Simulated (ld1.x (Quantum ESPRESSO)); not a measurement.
# Pseudopotential generation for Ag: ultrasoft, PBE

Task: generate the file, and judge it by its errors in other configurations, its logarithmic derivatives, its ghosts and its cutoff.

Method: ld1.x (Quantum ESPRESSO) 7.5, PBE, scalar-relativistic.

### Step 1. Settings

Typed settings, in words:

```
element                 : silver (Ag, Z = 47)
type                    : ultrasoft
frozen core             : [Kr]
valence charge          : 11
reference configuration : 4d10 5s0 5p0 (charge +1)
partial waves           : 5s (bound, empty): rcut 1.70, rcutus 1.90 bohr; 5s channel at 0.4 Ry: rcut 1.70, rcutus 1.90 bohr; 5p (bound, empty): rcut 2.55, rcutus 2.75 bohr; 5p channel at 4.35 Ry: rcut 2.55, rcutus 2.75 bohr; 4d (bound): rcut 1.75, rcutus 2.05 bohr; 4d channel at 0.75 Ry: rcut 1.75, rcutus 2.05 bohr
local potential         : all-electron potential smoothed inside 1.75 bohr (lloc = -1)
core correction         : Bessel-smoothed model core inside 1.60 bohr
augmentation charge     : PSQ, inside the norm-conserving radii
```

The outer shells as boxes (Hund's rule for the drawing; the calculation is spin-unpolarised):

```
[Kr] core
4d [↑↓][↑↓][↑↓][↑↓][↑↓]
5s [  ]
5p [  ][  ][  ]
```

An earlier all-electron run gives the scale for the radii.

All-electron outer shells of the reference configuration (PBE, scalar-relativistic, ld1.x):

| shell | level (eV) | outermost node (bohr) | outermost maximum (bohr) |
| --- | --- | --- | --- |
| 4s | -103.28 | 0.44 | 0.82 |
| 4p | -66.82 | 0.44 | 0.88 |
| 4d | -15.64 | 0.43 | 1.04 |
| 5s | -11.29 | 1.11 | 2.37 |
| 5p | -6.30 | 1.24 | 3.08 |

### Step 2. The generation run

Ag.in reads:

```
 &input
   title='Ag', zed=47., rel=1, dft='PBE', iswitch=3,
   config='[Kr] 4d10 5s0 5p0',
   nld=3, rlderiv=3.00, eminld=-3.0, emaxld=5.0, deld=0.02
 /
 &inputp
   pseudotype=3, tm=.true., lloc=-1, rcloc=1.75,
   nlcc=.true., new_core_ps=.true., rcore=1.60,
   which_augfun='PSQ', rmatch_augfun_nc=.true.,
   file_pseudopw='Ag.UPF', file_wfcaegen='ae.wfc', file_wfcncgen='nc.wfc', file_beta='beta', file_chi='chi', file_wfcusgen='us.wfc'
 /
6
5S  1  0   0.00   0.00  1.70  1.90  0.0
5S  1  0   0.00   0.40  1.70  1.90  0.0
5P  2  1   0.00   0.00  2.55  2.75  0.0
5P  2  1   0.00   4.35  2.55  2.75  0.0
4D  3  2  10.00   0.00  1.75  2.05  0.0
4D  3  2   0.00   0.75  1.75  2.05  0.0
 &test
   configts(1)='4d10 5s0 5p0'
 /
```

Started as:

```bash
ld1.x < Ag.in > Ag.out
```

Output in Ag.out (without the banner and most projector matrices):

```text
     Program LD1 v.7.5
     --------------------------- All-electron run ----------------------------

     Ag
     scalar relativistic calculation

     atomic number is 47.00
     dft =PBE   lsd =0 sic =0 latt =0  beta=0.20 tr2=1.0E-14
     Exchange-correlation= PBE
                           (   1   4   3   4   0   0   0)
     mesh =1237 r(mesh) =  99.46963 a.u. xmin = -7.00 dx = 0.01250
     1 Ry =  13.60569312 eV, c = 137.03599908

     n l     nl                  e(Ry)          e(Ha)          e(eV)
     1 0     1S 1( 2.00)     -1862.3559      -931.1780    -25338.6433
     2 0     2S 1( 2.00)      -274.7095      -137.3548     -3737.6135
     2 1     2P 1( 6.00)      -246.4634      -123.2317     -3353.3052
     3 0     3S 1( 2.00)       -50.8492       -25.4246      -691.8387
     3 1     3P 1( 6.00)       -41.5719       -20.7859      -565.6142
     4 0     4S 1( 2.00)        -7.5907        -3.7953      -103.2761
     4 1     4P 1( 6.00)        -4.9114        -2.4557       -66.8237
     3 2     3D 1(10.00)       -26.9438       -13.4719      -366.5891
     4 2     4D 1(10.00)        -1.1494        -0.5747       -15.6386
     5 0     5S 1( 0.00)        -0.8295        -0.4148       -11.2862
     5 1     5P 1( 0.00)        -0.4627        -0.2314        -6.2959

     final scf error:  5.4E-15 reached in  32 iterations

     Etot =  -10631.505396 Ry,   -5315.752698 Ha, -144648.999851 eV

     Ekin =   11045.094307 Ry,    5522.547153 Ha,  150276.163655 eV
     Encl =  -25671.309071 Ry,  -12835.654535 Ha, -349275.953280 eV
     Eh   =    4292.546881 Ry,    2146.273440 Ha,   58403.075573 eV
     Exc  =    -297.837513 Ry,    -148.918756 Ha,   -4052.285799 eV

     normalization and overlap integrals

     s(1S/1S) =  1.000000  <r> =   0.0311  <r2> =    0.0013  r(max) =   0.0202
     s(2S/2S) =  1.000000  <r> =   0.1349  <r2> =    0.0215  r(max) =   0.1136
     s(2P/2P) =  1.000000  <r> =   0.1177  <r2> =    0.0169  r(max) =   0.0907
     s(3S/3S) =  1.000000  <r> =   0.3685  <r2> =    0.1554  r(max) =   0.3328
     s(3P/3P) =  1.000000  <r> =   0.3676  <r2> =    0.1569  r(max) =   0.3246
     s(4S/4S) =  1.000000  <r> =   0.9126  <r2> =    0.9442  r(max) =   0.8186
     s(4P/4P) =  1.000000  <r> =   1.0016  <r2> =    1.1511  r(max) =   0.8824
     s(3D/3D) =  1.000000  <r> =   0.3458  <r2> =    0.1425  r(max) =   0.2725
     s(4D/4D) =  1.000000  <r> =   1.3872  <r2> =    2.3591  r(max) =   1.0381
     s(5S/5S) =  1.000000  <r> =   2.8277  <r2> =    9.1164  r(max) =   2.3687
     s(5P/5P) =  1.000000  <r> =   3.7088  <r2> =   15.7877  r(max) =   3.0798

     ------------------------ End of All-electron run ------------------------

     --------------------- Generating US pseudopotential ---------------------

      Generating local potential from pseudized AE potential:
      Matching radius rcloc =   1.7500

      Local pseudo, rcloc= 1.733 Estimated cut-off energy=     8.13 Ry

      Computing core charge for nlcc:

       r > 1.61 : true rho core
      Core charge pseudized with two Bessel functions
      Integrated core pseudo-charge :   8.28
      Wfc-us  5S rcutus= 1.915  Estimated cut-off energy=    32.54 Ry
      Wfc-us  5S rcutus= 1.915  Estimated cut-off energy=    12.37 Ry
      Wfc-us  5P rcutus= 2.718  Estimated cut-off energy=     9.89 Ry
      Wfc-us  5P rcutus= 2.718  Estimated cut-off energy=    21.59 Ry
      Wfc-us  4D rcutus= 2.064  Estimated cut-off energy=    27.73 Ry
      Wfc-us  4D rcutus= 2.064  Estimated cut-off energy=    49.53 Ry

      Problem with multipole  3  1:  6  2 l3=  1      0.0000109
      Problem with multipole  3  1:  6  2 l3=  3      0.0000327

     Q pseudized with Bessel functions
     Expected ecutrho=     186.4892 due to l1=  1   l2=  2

     ------------------- End of pseudopotential generation -------------------

     [... the all-electron block is printed once more ...]


     Computing logarithmic derivative in   2.98507

       Warning: n=1, l=0 expected 0 nodes, found 1
       Setting wfc to zero for this iteration
       (This warning will only be printed once per wavefunction)

       Zero norm: self consistency problem; state:  2 (l=  0, j=0.0)
     Computing logarithmic derivative in   2.98507
     Computing the partial wave expansion
     R is outside the sphere for l=    0 j= 0.00
     R is outside the sphere for l=    0 j= 0.00
     R is outside the sphere for l=    1 j= 0.00
     R is outside the sphere for l=    1 j= 0.00
     R is outside the sphere for l=    2 j= 0.00
     R is outside the sphere for l=    2 j= 0.00

     ---------------------- Testing the pseudopotential ----------------------

     Ag
     scalar relativistic calculation

     atomic number is 47.00   valence charge is 11.00
     dft =PBE   lsd =0 sic =0 latt =0  beta=0.20 tr2=1.0E-14
     mesh =1237 r(mesh) =  99.46963 xmin = -7.00 dx = 0.01250

     n l     nl             e AE (Ry)        e PS (Ry)    De AE-PS (Ry)
     3 2     4D   1(10.00)       -1.14941       -1.14941        0.00000
     1 0     5S   1( 0.00)       -0.82952       -0.82952        0.00000
     2 1     5P   1( 0.00)       -0.46274       -0.46274        0.00000

     eps = 1.7E-16  iter =  4

     Etot =  -10631.505396 Ry,   -5315.752698 Ha, -144648.999851 eV
     Etotps =   -88.489765 Ry,     -44.244882 Ha,   -1203.964581 eV

     Ekin =      26.076786 Ry,      13.038393 Ha,     354.792749 eV
     Encl =    -176.011407 Ry,     -88.005703 Ha,   -2394.757184 eV
     Ehrt =      66.244783 Ry,      33.122391 Ha,     901.306184 eV
     Ecxc =     -28.457110 Ry,     -14.228555 Ha,    -387.178706 eV
     (Ecc =     -12.503888 Ry,      -6.251944 Ha,    -170.124067 eV)
     Epseu=      23.657183 Ry,      11.828592 Ha,     321.872375 eV

     ---------------------- End of pseudopotential test ----------------------
```

Run time: 2.8 s. Hardware: 1 thread, shared host. This counts the later configuration tests of the new file too.

Partial waves on a coarse radial grid (AE all-electron, PS pseudo):

```tsv
r (bohr)	4d AE	4d PS	5s AE	5s PS
0.138	-0.3380	0.0029	0.0492	0.3893
0.275	-0.4076	0.0220	-0.1936	0.7124
0.413	-0.0550	0.0694	-0.0229	0.9241
0.550	0.3491	0.1488	0.2043	0.9951
0.688	0.6511	0.2566	0.3023	0.9280
0.825	0.8239	0.3792	0.2684	0.7499
0.963	0.8953	0.5012	0.1535	0.5014
1.100	0.8984	0.6033	0.0066	0.2329
1.238	0.8619	0.6735	-0.1435	-0.0187
1.375	0.8051	0.7039	-0.2785	-0.2238
1.513	0.7390	0.6962	-0.3935	-0.3775
1.650	0.6714	0.6588	-0.4852	-0.4832
1.788	0.6051	0.6035	-0.5557	-0.5558
1.925	0.5431	0.5431	-0.6063	-0.6063
2.062	0.4856	0.4856	-0.6402	-0.6402
2.200	0.4327	0.4327	-0.6598	-0.6598
2.338	0.3848	0.3848	-0.6674	-0.6674
2.475	0.3420	0.3420	-0.6653	-0.6653
2.613	0.3034	0.3034	-0.6554	-0.6554
2.750	0.2690	0.2690	-0.6396	-0.6396
2.888	0.2382	0.2382	-0.6191	-0.6191
3.025	0.2110	0.2110	-0.5953	-0.5953
3.162	0.1867	0.1867	-0.5690	-0.5690
3.300	0.1650	0.1650	-0.5410	-0.5410
3.438	0.1458	0.1458	-0.5119	-0.5119
3.575	0.1288	0.1288	-0.4826	-0.4826
```

(Continued in part 2 of 2.)
